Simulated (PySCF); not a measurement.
# SnBr: the SCF solver's settings, part 2 of 4

PySCF 2.14.0; each run moves one setting of the base script, with the edits that it forces.

**4. Second-order solver on**

Variant 2 changes second-order solver: off → on.

input.py

```python
from pyscf import gto, scf, mcscf, mrpt

mol = gto.M(
    atom='Sn 0 0 0; Br 0 0 2.465',
    basis='sto-3g',
    charge=0,
    spin=1,
    verbose=4,
)
mf = scf.ROHF(mol)
mf = mf.newton()
mf.kernel()
mc = mcscf.CASSCF(mf, 4, 5)
mc.kernel()
mc.analyze()
mrpt.NEVPT(mc).kernel()
mf.dip_moment()
print('orbital energies (hartree):', mf.mo_energy[..., max(0, mol.nelec[1]-3):mol.nelec[0]+3].round(4))
```

On the command line:

```bash
python input.py
```

The log of the run:

```text
[... 20 set-up lines left out, the same as in an earlier log ...]
******** <class 'pyscf.soscf.newton_ah.SecondOrderROHF'> ********
method = SecondOrderROHF
[... 12 set-up lines left out, the same as in an earlier log ...]
num. doubly occ = 42  num. singly occ = 1
******** <class 'pyscf.scf.rohf.ROHF'> Newton solver flags ********
SCF tol = 1e-09
conv_tol_grad = None
max. SCF cycles = 50
[... 2 set-up lines left out, the same as in an earlier log ...]
max_cycle_inner = 12
max_stepsize = 0.05
ah_start_tol = 1e+09
ah_level_shift = 0
ah_conv_tol = 1e-12
ah_lindep = 1e-14
ah_start_cycle = 1
ah_max_cycle = 40
ah_grad_trust_region = 2.5
kf_interval = 4
kf_trust_region = 5
canonicalization = True
Set conv_tol_grad to 3.16228e-05
[... 1 set-up line left out, the same as in an earlier log ...]
WARN: HOMO -0.409370706049354 >= LUMO -0.409370706049447
[... 1 set-up line left out, the same as in an earlier log ...]
Initial guess E= -8507.94794369315  |g|= 0.238612
macro= 0  E= -8507.97200869701  delta_E= -0.024065  |g|= 0.238612  2 KF 6 JK
macro= 1  E= -8507.97225997213  delta_E= -0.000251275  |g|= 0.00283449  2 KF 8 JK
macro= 2  E= -8507.97225997214  delta_E= -7.27596e-12  |g|= 4.50671e-06  1 KF 2 JK
Canonicalize SCF orbitals
macro X = 3  E=-8507.97225997214  |g|= 4.50671e-06  total 6 KF 20 JK
converged SCF energy = -8507.97225997214

******** <class 'pyscf.mcscf.mc1step.CASSCF'> ********
CAS (3e+2e, 4o), ncore = 40, nvir = 1
max_cycle_macro = 50
max_cycle_micro = 4
conv_tol = 1e-07
conv_tol_grad = None
orbital rotation max_stepsize = 0.02
orbital rotation threshold for CI restart = 0.01
augmented hessian ah_max_cycle = 30
augmented hessian ah_conv_tol = 1e-12
augmented hessian ah_linear dependence = 1e-14
augmented hessian ah_level shift = 1e-08
augmented hessian ah_start_tol = 2.5
augmented hessian ah_start_cycle = 3
augmented hessian ah_grad_trust_region = 3
kf_trust_region = 3
kf_interval = 4
ci_response_space = 4
ci_grad_trust_region = 3
with_dep4 0
natorb = False
canonicalization = True
sorting_mo_energy = False
ao2mo_level = 2
internal_rotation = False
******** <class 'pyscf.fci.direct_spin1.FCISolver'> ********
max. cycles = 50
conv_tol = 1e-08
davidson only = False
linear dependence = 1e-12
level shift = 0.001
max iter space = 12
nroots = 1
pspace_size = 400
spin = None
CASCI E = -8507.97739772855  S^2 = 0.7500000
Set conv_tol_grad to 0.000316228
macro iter   1 ( 21 JK    4 micro), CASSCF E = -8507.98045478794  dE = -3.05705940e-03  S^2 = 0.7500000
               |grad[o]|=0.00957  |grad[c]|=0.0109  |ddm|=0.00871  |maxRot[o]|=0.159
macro iter   2 ( 21 JK    4 micro), CASSCF E = -8507.98343214262  dE = -2.97735467e-03  S^2 = 0.7500000
               |grad[o]|=0.0101  |grad[c]|=0.00874  |ddm|=0.00985  |maxRot[o]|=0.165
macro iter   3 ( 21 JK    4 micro), CASSCF E = -8507.98478842163  dE = -1.35627901e-03  S^2 = 0.7500000
               |grad[o]|=0.0081  |grad[c]|=0.0118  |ddm|=0.00573  |maxRot[o]|=0.108
macro iter   4 ( 12 JK    3 micro), CASSCF E = -8507.98552297898  dE = -7.34557350e-04  S^2 = 0.7500000
               |grad[o]|=0.00585  |grad[c]|=0.0114  |ddm|=0.00535  |maxRot[o]|=0.104
macro iter   5 (  7 JK    2 micro), CASSCF E = -8507.98577365332  dE = -2.50674342e-04  S^2 = 0.7500000
               |grad[o]|=0.00328  |grad[c]|=0.00714  |ddm|=0.00546  |maxRot[o]|=0.0699
macro iter   6 (  8 JK    2 micro), CASSCF E = -8507.98577353795  dE =  1.15373041e-07  S^2 = 0.7500000
               |grad[o]|=0.000877  |grad[c]|=0.00256  |ddm|=0.00193  |maxRot[o]|=0.0367
macro iter   7 ( 21 JK    4 micro), CASSCF E = -8507.98577551437  dE = -1.97642476e-06  S^2 = 0.7500000
               |grad[o]|=0.000411  |grad[c]|=0.00106  |ddm|=0.000105  |maxRot[o]|=0.0288
macro iter   8 (  7 JK    2 micro), CASSCF E = -8507.98579043007  dE = -1.49156949e-05  S^2 = 0.7500000
               |grad[o]|=0.000322  |grad[c]|=0.00181  |ddm|=0.000932  |maxRot[o]|=0.0383
macro iter   9 (  3 JK    1 micro), CASSCF E = -8507.98579226782  dE = -1.83775228e-06  S^2 = 0.7500000
               |grad[o]|=0.000121  |grad[c]|=0.000285  |ddm|=0.000119  |maxRot[o]|=0.0148
macro iter  10 (  3 JK    1 micro), CASSCF E = -8507.98579237275  dE = -1.04932042e-07  S^2 = 0.7500000
               |grad[o]|=3.35e-05  |grad[c]|=2.99e-05  |ddm|=1.22e-05  |maxRot[o]|=0.00445
macro iter  11 (  1 JK    1 micro), CASSCF E = -8507.98579237276  dE = -5.45696821e-12  S^2 = 0.7500000
               |grad[o]|=2.31e-06  |grad[c]|=2.24e-06  |ddm|=2.26e-06  |maxRot[o]|=    0
1-step CASSCF converged in  11 macro (125 JK  28 micro) steps
CASSCF canonicalization
Density matrix diagonal elements [1.99863108 1.94731469 0.05405423 1.        ]
CASSCF energy = -8507.98579237276
CASCI E = -8507.98579237276  E(CI) = -3.94240984103635  S^2 = 0.7500000
Natural occ [1.99863239 1.94731469 1.         0.05405292]
Natural orbital (expansion on meta-Lowdin AOs) in CAS space
               #1        #2        #3        #4
0 Sn 1s         -0.00000   0.00114  -0.00000  -0.00000
0 Sn 2s          0.00000  -0.00376   0.00000   0.00000
0 Sn 3s         -0.00000   0.00924  -0.00000  -0.00000
0 Sn 4s          0.00000  -0.04207   0.00000   0.00000
0 Sn 5s         -0.00000   0.94211  -0.00000  -0.00000
0 Sn 2px        -0.00032  -0.00000  -0.00077  -0.00120
0 Sn 2py         0.00020   0.00000  -0.00121   0.00077
0 Sn 2pz         0.00000   0.00055   0.00000   0.00000
0 Sn 3px        -0.00001   0.00000   0.00156   0.00249
0 Sn 3py         0.00000  -0.00000   0.00246  -0.00158
0 Sn 3pz        -0.00000  -0.00046  -0.00000  -0.00000
0 Sn 4px         0.00002  -0.00000  -0.01351  -0.02212
0 Sn 4py        -0.00002   0.00000  -0.02124   0.01408
0 Sn 4pz         0.00000   0.00956   0.00000   0.00000
0 Sn 5px         0.18250   0.00000   0.52780   0.82340
0 Sn 5py        -0.11613  -0.00000   0.82944  -0.52395
0 Sn 5pz        -0.00000  -0.31594  -0.00000  -0.00000
0 Sn 3dxy       -0.00000   0.00039   0.00000  -0.00000
0 Sn 3dyz       -0.00035  -0.00000  -0.00008   0.00006
0 Sn 3dz^2      -0.00000   0.00002   0.00000   0.00000
0 Sn 3dxz        0.00055   0.00000  -0.00005  -0.00009
0 Sn 3dx2-y2     0.00000  -0.00018   0.00000   0.00000
0 Sn 4dxy        0.00000  -0.02521  -0.00000   0.00000
0 Sn 4dyz        0.01676   0.00000   0.00248  -0.00181
0 Sn 4dz^2       0.00000  -0.01462  -0.00000  -0.00000
0 Sn 4dxz       -0.02634  -0.00000   0.00158   0.00285
0 Sn 4dx2-y2    -0.00000   0.01179  -0.00000  -0.00000
1 Br 1s          0.00000   0.00008   0.00000  -0.00000
1 Br 2s          0.00000  -0.00112   0.00000   0.00000
1 Br 3s         -0.00000  -0.00567  -0.00000   0.00000
1 Br 4s          0.00000  -0.06059   0.00000   0.00000
1 Br 2px         0.00113   0.00000  -0.00015  -0.00027
1 Br 2py        -0.00072  -0.00000  -0.00023   0.00017
1 Br 2pz         0.00000   0.00015  -0.00000  -0.00000
1 Br 3px        -0.01665  -0.00000   0.00273   0.00488
1 Br 3py         0.01060   0.00000   0.00429  -0.00311
1 Br 3pz        -0.00000  -0.00390   0.00000   0.00000
1 Br 4px         0.82309   0.00000  -0.09717  -0.18235
1 Br 4py        -0.52376  -0.00000  -0.15270   0.11603
1 Br 4pz         0.00000   0.07703  -0.00000  -0.00000
1 Br 3dxy       -0.00000   0.00014   0.00000  -0.00000
1 Br 3dyz        0.00326  -0.00000   0.00384  -0.00249
1 Br 3dz^2      -0.00000  -0.00342   0.00000   0.00000
1 Br 3dxz       -0.00512   0.00000   0.00244   0.00391
1 Br 3dx2-y2     0.00000  -0.00006   0.00000   0.00000
<mo_coeff-mcscf|mo_coeff-hf>  1      1        1.00000000
<mo_coeff-mcscf|mo_coeff-hf>  2      2        1.00000000
<mo_coeff-mcscf|mo_coeff-hf>  3      3        1.00000000
<mo_coeff-mcscf|mo_coeff-hf>  4      4        1.00000000
<mo_coeff-mcscf|mo_coeff-hf>  5      5        1.00000000
<mo_coeff-mcscf|mo_coeff-hf>  6      6        1.00000000
<mo_coeff-mcscf|mo_coeff-hf>  7      7        1.00000000
<mo_coeff-mcscf|mo_coeff-hf>  8      8        1.00000000
<mo_coeff-mcscf|mo_coeff-hf>  9      9        1.00000000
<mo_coeff-mcscf|mo_coeff-hf>  10     10       1.00000000
<mo_coeff-mcscf|mo_coeff-hf>  11     11       0.99999991
<mo_coeff-mcscf|mo_coeff-hf>  12     12       0.99999999
<mo_coeff-mcscf|mo_coeff-hf>  13     13       0.99999993
<mo_coeff-mcscf|mo_coeff-hf>  14     14       1.00000000
<mo_coeff-mcscf|mo_coeff-hf>  15     15       0.99977589
<mo_coeff-mcscf|mo_coeff-hf>  16     16       1.00000000
<mo_coeff-mcscf|mo_coeff-hf>  17     17       1.00000000
<mo_coeff-mcscf|mo_coeff-hf>  18     18       1.00000000
<mo_coeff-mcscf|mo_coeff-hf>  19     19       0.99977589
<mo_coeff-mcscf|mo_coeff-hf>  20     20       0.99999998
<mo_coeff-mcscf|mo_coeff-hf>  21     21       0.99999995
<mo_coeff-mcscf|mo_coeff-hf>  22     22       0.99999904
<mo_coeff-mcscf|mo_coeff-hf>  23     23       1.00000000
<mo_coeff-mcscf|mo_coeff-hf>  24     24       0.99999584
<mo_coeff-mcscf|mo_coeff-hf>  25     25       0.99997939
<mo_coeff-mcscf|mo_coeff-hf>  26     26       0.99999696
<mo_coeff-mcscf|mo_coeff-hf>  27     27       0.99999974
<mo_coeff-mcscf|mo_coeff-hf>  28     28       0.99999692
<mo_coeff-mcscf|mo_coeff-hf>  29     29       0.99997320
<mo_coeff-mcscf|mo_coeff-hf>  30     30       1.00000000
<mo_coeff-mcscf|mo_coeff-hf>  31     31       1.00000000
<mo_coeff-mcscf|mo_coeff-hf>  32     32       0.99999943
<mo_coeff-mcscf|mo_coeff-hf>  33     33       0.99950459
<mo_coeff-mcscf|mo_coeff-hf>  34     34       0.99996913
<mo_coeff-mcscf|mo_coeff-hf>  35     35       1.00000000
<mo_coeff-mcscf|mo_coeff-hf>  36     36       0.99756201
<mo_coeff-mcscf|mo_coeff-hf>  37     37       0.99999971
<mo_coeff-mcscf|mo_coeff-hf>  38     38       0.99568965
<mo_coeff-mcscf|mo_coeff-hf>  39     39       0.80439750
<mo_coeff-mcscf|mo_coeff-hf>  39     42      -0.59388609
<mo_coeff-mcscf|mo_coeff-hf>  40     40       0.99999995
<mo_coeff-mcscf|mo_coeff-hf>  41     41       0.99992157
<mo_coeff-mcscf|mo_coeff-hf>  42     39       0.59092906
<mo_coeff-mcscf|mo_coeff-hf>  42     42       0.80253766
<mo_coeff-mcscf|mo_coeff-hf>  43     43       0.99999970
<mo_coeff-mcscf|mo_coeff-hf>  44     44       0.99999996
<mo_coeff-mcscf|mo_coeff-hf>  45     45       0.99998513
** Largest CI components **
  [alpha occ-orbitals] [beta occ-orbitals]            CI coefficient
  [0 1 3]              [0 1]                           0.986301069651
  [0 2 3]              [0 2]                          -0.162304203475
 ** Mulliken pop on meta-lowdin orthogonal AOs  **
 ** Mulliken pop  **
pop of  0 Sn 1s           2.00000
pop of  0 Sn 2s           2.00000
pop of  0 Sn 3s           1.99997
pop of  0 Sn 4s           1.99989
pop of  0 Sn 5s           1.85597
pop of  0 Sn 2px          2.00000
pop of  0 Sn 2py          2.00000
pop of  0 Sn 2pz          2.00000
pop of  0 Sn 3px          1.99999
pop of  0 Sn 3py          1.99999
pop of  0 Sn 3pz          1.99997
pop of  0 Sn 4px          1.99887
pop of  0 Sn 4py          1.99916
pop of  0 Sn 4pz          1.99929
pop of  0 Sn 5px          0.40205
pop of  0 Sn 5py          0.77779
pop of  0 Sn 5pz          0.67723
pop of  0 Sn 3dxy         2.00000
pop of  0 Sn 3dyz         2.00000
pop of  0 Sn 3dz^2        1.99999
pop of  0 Sn 3dxz         2.00000
pop of  0 Sn 3dx2-y2      2.00000
pop of  0 Sn 4dxy         1.99997
pop of  0 Sn 4dyz         1.99999
pop of  0 Sn 4dz^2        1.99378
pop of  0 Sn 4dxz         1.99998
pop of  0 Sn 4dx2-y2      1.99999
pop of  1 Br 1s           2.00000
pop of  1 Br 2s           1.99998
pop of  1 Br 3s           1.99982
pop of  1 Br 4s           1.94597
pop of  1 Br 2px          2.00000
pop of  1 Br 2py          2.00000
pop of  1 Br 2pz          2.00000
pop of  1 Br 3px          1.99995
pop of  1 Br 3py          1.99996
pop of  1 Br 3pz          1.99945
pop of  1 Br 4px          1.92493
pop of  1 Br 4py          1.95011
pop of  1 Br 4pz          1.47653
pop of  1 Br 3dxy         2.00000
pop of  1 Br 3dyz         1.99997
pop of  1 Br 3dz^2        1.99952
pop of  1 Br 3dxz         1.99996
pop of  1 Br 3dx2-y2      2.00000
 ** Mulliken atomic charges  **
charge of    0Sn =      0.29615
charge of    1Br =     -0.29615
Mulliken spin population analysis on meta-Lowdin AOs:
 ** Mulliken pop on meta-lowdin orthogonal AOs  **
 ** Mulliken pop  **
pop of  0 Sn 1s           0.00000
pop of  0 Sn 2s           0.00000
pop of  0 Sn 3s           0.00000
pop of  0 Sn 4s           0.00000
pop of  0 Sn 5s           0.00000
pop of  0 Sn 2px          0.00000
pop of  0 Sn 2py          0.00000
pop of  0 Sn 2pz         -0.00000
pop of  0 Sn 3px          0.00000
pop of  0 Sn 3py          0.00001
pop of  0 Sn 3pz         -0.00000
pop of  0 Sn 4px          0.00018
pop of  0 Sn 4py          0.00045
pop of  0 Sn 4pz          0.00000
pop of  0 Sn 5px          0.28333
pop of  0 Sn 5py          0.68962
pop of  0 Sn 5pz          0.00000
pop of  0 Sn 3dxy        -0.00000
pop of  0 Sn 3dyz         0.00000
pop of  0 Sn 3dz^2       -0.00000
pop of  0 Sn 3dxz         0.00000
pop of  0 Sn 3dx2-y2      0.00000
pop of  0 Sn 4dxy         0.00000
pop of  0 Sn 4dyz         0.00001
pop of  0 Sn 4dz^2       -0.00000
pop of  0 Sn 4dxz         0.00000
pop of  0 Sn 4dx2-y2     -0.00000
pop of  1 Br 1s          -0.00000
pop of  1 Br 2s          -0.00000
pop of  1 Br 3s          -0.00000
pop of  1 Br 4s           0.00000
pop of  1 Br 2px          0.00000
pop of  1 Br 2py          0.00000
pop of  1 Br 2pz          0.00000
pop of  1 Br 3px          0.00000
pop of  1 Br 3py          0.00002
pop of  1 Br 3pz          0.00000
pop of  1 Br 4px          0.00489
pop of  1 Br 4py          0.02147
pop of  1 Br 4pz         -0.00000
pop of  1 Br 3dxy        -0.00000
pop of  1 Br 3dyz         0.00001
pop of  1 Br 3dz^2       -0.00000
pop of  1 Br 3dxz         0.00001
pop of  1 Br 3dx2-y2     -0.00000
 ** Mulliken atomic charges  **
charge of    0Sn =     49.02640
charge of    1Br =     34.97360
spop of 0 Sn 1s         0.00000
spop of 0 Sn 2s         0.00000
spop of 0 Sn 3s         0.00000
spop of 0 Sn 4s         0.00000
spop of 0 Sn 5s         0.00000
spop of 0 Sn 2px        0.00000
spop of 0 Sn 2py        0.00000
spop of 0 Sn 2pz       -0.00000
spop of 0 Sn 3px        0.00000
spop of 0 Sn 3py        0.00001
spop of 0 Sn 3pz       -0.00000
spop of 0 Sn 4px        0.00018
spop of 0 Sn 4py        0.00045
spop of 0 Sn 4pz        0.00000
spop of 0 Sn 5px        0.28333
spop of 0 Sn 5py        0.68962
spop of 0 Sn 5pz        0.00000
spop of 0 Sn 3dxy      -0.00000
spop of 0 Sn 3dyz       0.00000
spop of 0 Sn 3dz^2     -0.00000
spop of 0 Sn 3dxz       0.00000
spop of 0 Sn 3dx2-y2    0.00000
spop of 0 Sn 4dxy       0.00000
spop of 0 Sn 4dyz       0.00001
spop of 0 Sn 4dz^2     -0.00000
spop of 0 Sn 4dxz       0.00000
spop of 0 Sn 4dx2-y2   -0.00000
spop of 1 Br 1s        -0.00000
spop of 1 Br 2s        -0.00000
spop of 1 Br 3s        -0.00000
spop of 1 Br 4s         0.00000
spop of 1 Br 2px        0.00000
spop of 1 Br 2py        0.00000
spop of 1 Br 2pz        0.00000
spop of 1 Br 3px        0.00000
spop of 1 Br 3py        0.00002
spop of 1 Br 3pz        0.00000
spop of 1 Br 4px        0.00489
spop of 1 Br 4py        0.02147
spop of 1 Br 4pz       -0.00000
spop of 1 Br 3dxy      -0.00000
spop of 1 Br 3dyz       0.00001
spop of 1 Br 3dz^2     -0.00000
spop of 1 Br 3dxz       0.00001
spop of 1 Br 3dx2-y2   -0.00000
Mulliken atomic spins:
spin of  0Sn =      0.97360
spin of  1Br =      0.02640

******** <class 'pyscf.mrpt.nevpt2.NEVPT'> ********
NEVPT2 (3e+2e, 4o), ncore = 40, nvir = 1
root = 0
Natural occ [1.99863239 1.94731469 1.         0.05405292]
Natural orbital (expansion on meta-Lowdin AOs) in CAS space
               #1        #2        #3        #4
0 Sn 1s         -0.00000   0.00114  -0.00000  -0.00000
0 Sn 2s          0.00000  -0.00376   0.00000   0.00000
0 Sn 3s         -0.00000   0.00924  -0.00000  -0.00000
0 Sn 4s          0.00000  -0.04207   0.00000   0.00000
0 Sn 5s         -0.00000   0.94211  -0.00000  -0.00000
0 Sn 2px        -0.00032  -0.00000  -0.00077  -0.00120
0 Sn 2py         0.00020   0.00000  -0.00121   0.00077
0 Sn 2pz         0.00000   0.00055   0.00000   0.00000
0 Sn 3px        -0.00001   0.00000   0.00156   0.00249
0 Sn 3py         0.00000  -0.00000   0.00246  -0.00158
0 Sn 3pz        -0.00000  -0.00046  -0.00000  -0.00000
0 Sn 4px         0.00002  -0.00000  -0.01351  -0.02212
0 Sn 4py        -0.00002   0.00000  -0.02124   0.01408
0 Sn 4pz         0.00000   0.00956   0.00000   0.00000
0 Sn 5px         0.18250   0.00000   0.52780   0.82340
0 Sn 5py        -0.11613  -0.00000   0.82944  -0.52395
0 Sn 5pz        -0.00000  -0.31594  -0.00000  -0.00000
0 Sn 3dxy       -0.00000   0.00039   0.00000  -0.00000
0 Sn 3dyz       -0.00035  -0.00000  -0.00008   0.00006
0 Sn 3dz^2      -0.00000   0.00002   0.00000   0.00000
0 Sn 3dxz        0.00055   0.00000  -0.00005  -0.00009
0 Sn 3dx2-y2     0.00000  -0.00018   0.00000   0.00000
0 Sn 4dxy        0.00000  -0.02521  -0.00000   0.00000
0 Sn 4dyz        0.01676   0.00000   0.00248  -0.00181
0 Sn 4dz^2       0.00000  -0.01462  -0.00000  -0.00000
0 Sn 4dxz       -0.02634  -0.00000   0.00158   0.00285
0 Sn 4dx2-y2    -0.00000   0.01179  -0.00000  -0.00000
1 Br 1s          0.00000   0.00008   0.00000  -0.00000
1 Br 2s          0.00000  -0.00112   0.00000   0.00000
1 Br 3s         -0.00000  -0.00567  -0.00000   0.00000
1 Br 4s          0.00000  -0.06059   0.00000   0.00000
1 Br 2px         0.00113   0.00000  -0.00015  -0.00027
1 Br 2py        -0.00072  -0.00000  -0.00023   0.00017
1 Br 2pz         0.00000   0.00015  -0.00000  -0.00000
1 Br 3px        -0.01665  -0.00000   0.00273   0.00488
1 Br 3py         0.01060   0.00000   0.00429  -0.00311
1 Br 3pz        -0.00000  -0.00390   0.00000   0.00000
1 Br 4px         0.82309   0.00000  -0.09717  -0.18235
1 Br 4py        -0.52376  -0.00000  -0.15270   0.11603
1 Br 4pz         0.00000   0.07703  -0.00000  -0.00000
1 Br 3dxy       -0.00000   0.00014   0.00000  -0.00000
1 Br 3dyz        0.00326  -0.00000   0.00384  -0.00249
1 Br 3dz^2      -0.00000  -0.00342   0.00000   0.00000
1 Br 3dxz       -0.00512   0.00000   0.00244   0.00391
1 Br 3dx2-y2     0.00000  -0.00006   0.00000   0.00000
<CAS-nat-orb|mo-hf>  41     41       0.99992124
<CAS-nat-orb|mo-hf>  42     39       0.59092906
<CAS-nat-orb|mo-hf>  42     42       0.80253766
<CAS-nat-orb|mo-hf>  43     44       0.99999996
<CAS-nat-orb|mo-hf>  44     43       0.99999938
Sr    (-1)',   E = -0.00079255368681
Si    (+1)',   E = -0.00045188074706
Sijrs (0)  ,   E = -0.00403767428355
Sijr  (+1) ,   E = -0.00123616009440
Srsi  (-1) ,   E = -0.00019957232035
Srs   (-2) ,   E = -0.00162723335645
Sij   (+2) ,   E = -0.00016619068684
Sir   (0)' ,   E = -0.00386301352161
Nevpt2 Energy = -0.012374278697062
Dipole moment(X, Y, Z, Debye):  0.00000, -0.00000, -2.41830
orbital energies (hartree): [-0.2947 -0.2921 -0.2402  0.1575  0.0324  0.3328]
```

Run time: 4.5 s. Hardware: 1 thread, shared host.

Outcome: E(SCF) = -8507.972260 Eh (no change), 3 macro-iterations, E(CAS) − E(SCF) = -0.01353 Eh, NEVPT2 = -0.01237 Eh, μ = 2.42 D (of the SCF density).

Natural occupations of the active orbitals: 2.00, 1.95, 1.00, 0.05. All lie within 0.1 of a whole number.

[end of part 2 of 4]
